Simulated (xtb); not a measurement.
# doublet [C2H10ClNSi2]+ at 3 levels

Aim: a comparison of 3 runs (GFN2-xTB, GFN0-xTB, GFN1-xTB) of doublet [C2H10ClNSi2]+. 

Program for the calculation: xtb 6.7.1.

15 further runs of the same task are left out: 15 set aside as unsound or not needed.

### Step 1. The structure to begin with

[C2H10ClNSi2]+: 16 atoms, total charge +1, spin state doublet. SMILES of the parent species: `CN(C)[SiH]([SiH3])Cl`. The shape is that of a PBE0-D4/def2-TZVP optimisation. This is one conformer, not always the lowest. That shape belongs to the parent species and isn't relaxed for this state.

Bond lengths: C1–N2 1.444 Å, N2–C3 1.446 Å, N2–Si4 1.703 Å, Si4–Si5 2.338 Å, Si4–Cl6 2.090 Å, C1–H7 1.099 Å, C1–H8 1.096 Å, C1–H9 1.092 Å, C3–H10 1.091 Å, C3–H11 1.096 Å, C3–H12 1.099 Å, Si4–H13 1.483 Å, Si5–H14 1.488 Å, Si5–H15 1.488 Å, Si5–H16 1.487 Å. Some angles: C1–N2–C3 113.3°, C1–N2–Si4 122.2°, C3–N2–Si4 121.1°, N2–Si4–Si5 111.7°, N2–Si4–Cl6 113.9°, Si5–Si4–Cl6 105.3°, N2–C1–H7 112.1°, N2–C1–H8 110.4°, N2–C1–H9 110.8°, N2–C3–H10 110.5°.

### Step 2. Energy and forces at GFN2-xTB (run 1)

start.xyz

```xyz
16
start
C     -0.235100     0.351100    -1.547200
N      0.063600    -0.596700    -0.499100
C      0.438500    -1.901400    -0.996700
Si     0.470900    -0.106500     1.080600
Si    -0.845300     1.689000     1.795200
Cl     2.446300     0.543900     1.283700
H      0.627200     0.524500    -2.205400
H     -1.063100    -0.012300    -2.167200
H     -0.530500     1.314900    -1.127000
H      0.623900    -2.587100    -0.168100
H     -0.367900    -2.321600    -1.609300
H      1.345500    -1.862000    -1.615400
H      0.377300    -1.308500     1.944600
H     -2.294200     1.374100     1.666300
H     -0.545800     2.902800     0.988500
H     -0.534200     1.973200     3.220900
```

On the command line:

```bash
$ xtb start.xyz --gfn 2 --grad -c 1 -u 1 > start.out 2> xtb.err
```

The log of the run:

```text
* xtb version 6.7.1
[...]
          :  # basis functions                  52          :
[...]
          :  # electrons                        37          :
[...]
          :  Hamiltonian                  GFN2-xTB          :
[...]
          :  net charge                          1          :
          :  unpaired electrons                  1          :
[...]
   *** convergence criteria satisfied after 20 iterations ***
[...]
         ::                     SUMMARY                     ::
         :::::::::::::::::::::::::::::::::::::::::::::::::::::
         :: total energy             -19.910082279955 Eh    ::
         :: gradient norm              0.061677876884 Eh/a0 ::
         :: HOMO-LUMO gap              4.162801421988 eV    ::
         ::.................................................::
         :: SCC energy               -20.089730048349 Eh    ::
         :: -> isotropic ES            0.110403919309 Eh    ::
         :: -> anisotropic ES         -0.009001626138 Eh    ::
         :: -> anisotropic XC          0.003909221701 Eh    ::
         :: -> dispersion             -0.011091420258 Eh    ::
         :: repulsion energy           0.179647768394 Eh    ::
         :: add. restraining           0.000000000000 Eh    ::
         :: total charge               1.000000000000 e     ::
         :::::::::::::::::::::::::::::::::::::::::::::::::::::
[...]
        19        1.0205           -0.5452210             -14.8362 (HOMO)
        20                         -0.3922408             -10.6734 (LUMO)
[...]
          | TOTAL ENERGY              -19.910082279955 Eh   |
          | GRADIENT NORM               0.061677876884 Eh/α |
          | HOMO-LUMO GAP               4.162801421988 eV   |
           -------------------------------------------------
[...]
```

Standard error:

```text
normal termination of xtb
```

Run time: 0.055 s. Hardware: 1 thread of Arm Neoverse N1, shared host.

### Step 3. Energy and forces at GFN0-xTB (run 2)

mol.coord

```
$coord
     -0.444274611900      0.663482842356     -2.923784260021  c
      0.120186581526     -1.127599578564     -0.943162308801  n
      0.828644905648     -3.593125253363     -1.883490028415  c
      0.889872032086     -0.201255832273      2.042038050271  si
     -1.597385493146      3.191747424493      3.392436338928  si
      4.622837018672      1.027822039184      2.425841426182  cl
      1.185236225365      0.991161352366     -4.167601995250  h
     -2.008967843090     -0.023243631333     -4.095414457289  h
     -1.002499709114      2.484800881270     -2.129721342453  h
      1.179000129154     -4.888910457019     -0.317662961550  h
     -0.695230241250     -4.387188170931     -3.041136252360  h
      2.542626500684     -3.518670044053     -3.052663581720  h
      0.712993666821     -2.472706634073      3.674761421947  h
     -4.335409675116      2.596672667848      3.148850641464  h
     -1.031412518821      5.485496994564      1.867994274193  h
     -1.009491695775      3.728807589112      6.086618874807  h
$end
```

On the command line:

```bash
$ xtb mol.coord --gfn 0 --grad --chrg 1 --uhf 1 > out.txt 2> xtb.err
```

The log of the run:

```text
* xtb version 6.7.1
[...]
          :  # basis functions                  62          :
[...]
          :  # electrons                        37          :
[...]
 Zeroth order Hamiltonian       ...        0 min,  0.001 sec ( 16.740%)
[...]
         ::                     SUMMARY                     ::
         :::::::::::::::::::::::::::::::::::::::::::::::::::::
         :: total energy             -19.033525533923 Eh    ::
         :: gradient norm              0.050688041169 Eh/a0 ::
         :: HOMO-LUMO gap              3.485922479537 eV    ::
         ::.................................................::
         :: H0 energy                -20.424512884693 Eh    ::
         :: repulsion energy           0.205230638192 Eh    ::
         :: electrostat energy         1.216151624043 Eh    ::
         :: -> Gsolv                   0.000000000000 Eh    ::
         ::    -> Gsasa                0.000000000000 Eh    ::
         ::    -> Gshift               0.000000000000 Eh    ::
         :: dispersion energy         -0.005048054327 Eh    ::
         :: short-range corr.         -0.025346857137 Eh    ::
         :: add. restraining           0.000000000000 Eh    ::
         :: total charge               1.000000000000 e     ::
         :::::::::::::::::::::::::::::::::::::::::::::::::::::
[...]
        19        1.0000           -0.3817143             -10.3870 (HOMO)
        20                         -0.2536090              -6.9011 (LUMO)
[...]
          | TOTAL ENERGY              -19.033525533923 Eh   |
          | GRADIENT NORM               0.050688041169 Eh/α |
          | HOMO-LUMO GAP               3.485922479537 eV   |
           -------------------------------------------------
[...]
```

Standard error:

```text
normal termination of xtb
```

Wall time 0.038 s (1 thread of Arm Neoverse N1, shared host).

### Step 4. Energy and gradient at GFN1-xTB (run 3)

.CHRG

```
1
```

.UHF

```
1
```

input.xyz

```xyz
16
C2H10ClNSi2
C     -0.235100     0.351100    -1.547200
N      0.063600    -0.596700    -0.499100
C      0.438500    -1.901400    -0.996700
Si     0.470900    -0.106500     1.080600
Si    -0.845300     1.689000     1.795200
Cl     2.446300     0.543900     1.283700
H      0.627200     0.524500    -2.205400
H     -1.063100    -0.012300    -2.167200
H     -0.530500     1.314900    -1.127000
H      0.623900    -2.587100    -0.168100
H     -0.367900    -2.321600    -1.609300
H      1.345500    -1.862000    -1.615400
H      0.377300    -1.308500     1.944600
H     -2.294200     1.374100     1.666300
H     -0.545800     2.902800     0.988500
H     -0.534200     1.973200     3.220900
```

On the command line:

```bash
$ xtb input.xyz --json --grad --gfn 1 > xtb.out
```

The log of the run:

```text
* xtb version 6.7.1
[...]
          :  # basis functions                  62          :
[...]
          :  # electrons                        37          :
[...]
          :  Hamiltonian                  GFN1-xTB          :
[...]
          :  net charge                          1          :
          :  unpaired electrons                  1          :
[...]
   *** convergence criteria satisfied after 15 iterations ***
[...]
         ::                     SUMMARY                     ::
         :::::::::::::::::::::::::::::::::::::::::::::::::::::
         :: total energy             -20.372320217139 Eh    ::
         :: gradient norm              0.071785808528 Eh/a0 ::
         :: HOMO-LUMO gap              4.179431079891 eV    ::
         ::.................................................::
         :: SCC energy               -20.547140353027 Eh    ::
         :: -> electrostatic           0.091251077028 Eh    ::
         :: repulsion energy           0.182360308695 Eh    ::
         :: dispersion energy         -0.007540172808 Eh    ::
         :: halogen bond corr.         0.000000000000 Eh    ::
         :: add. restraining           0.000000000000 Eh    ::
         :: total charge               1.000000000000 e     ::
         :::::::::::::::::::::::::::::::::::::::::::::::::::::
[...]
        19        1.1034           -0.5679834             -15.4556 (HOMO)
        20                         -0.4143922             -11.2762 (LUMO)
[...]
          | TOTAL ENERGY              -20.372320217139 Eh   |
          | GRADIENT NORM               0.071785808528 Eh/α |
          | HOMO-LUMO GAP               4.179431079891 eV   |
           -------------------------------------------------
[...]
```

Standard error:

```text
normal termination of xtb
```

Wall time 0.054 s (1 thread of Arm Neoverse N1, shared host).

### Step 5. Overview of the runs

| run | level | energy (Eh) | HOMO energy (eV) | LUMO energy (eV) | dispersion energy (kJ/mol) | wall time |
| --- | --- | --- | --- | --- | --- | --- |
| 1 | GFN2-xTB | -19.910082 | -14.84 | -10.67 | -29.12 | 0.055 s |
| 2 | GFN0-xTB | -19.033526 | -10.39 | -6.90 | -13.25 | 0.038 s |
| 3 | GFN1-xTB | -20.372320 | -15.46 | -11.28 | -19.80 | 0.054 s |

### Step 6. Outcome

| quantity | value |
| --- | --- |
| run 3: total energy | -20.37232 Eh |
| run 3: HOMO energy (partly filled) | -15.46 eV |
| run 3: LUMO energy | -11.28 eV |
| run 3: dispersion energy | -19.80 kJ/mol |
| run 3: largest force on an atom | 2.650 eV/Å |

Force-field and semi-empirical energies have zeros of their own, so their totals don't compare. All runs together took 0.15 s, the longest 0.055 s.
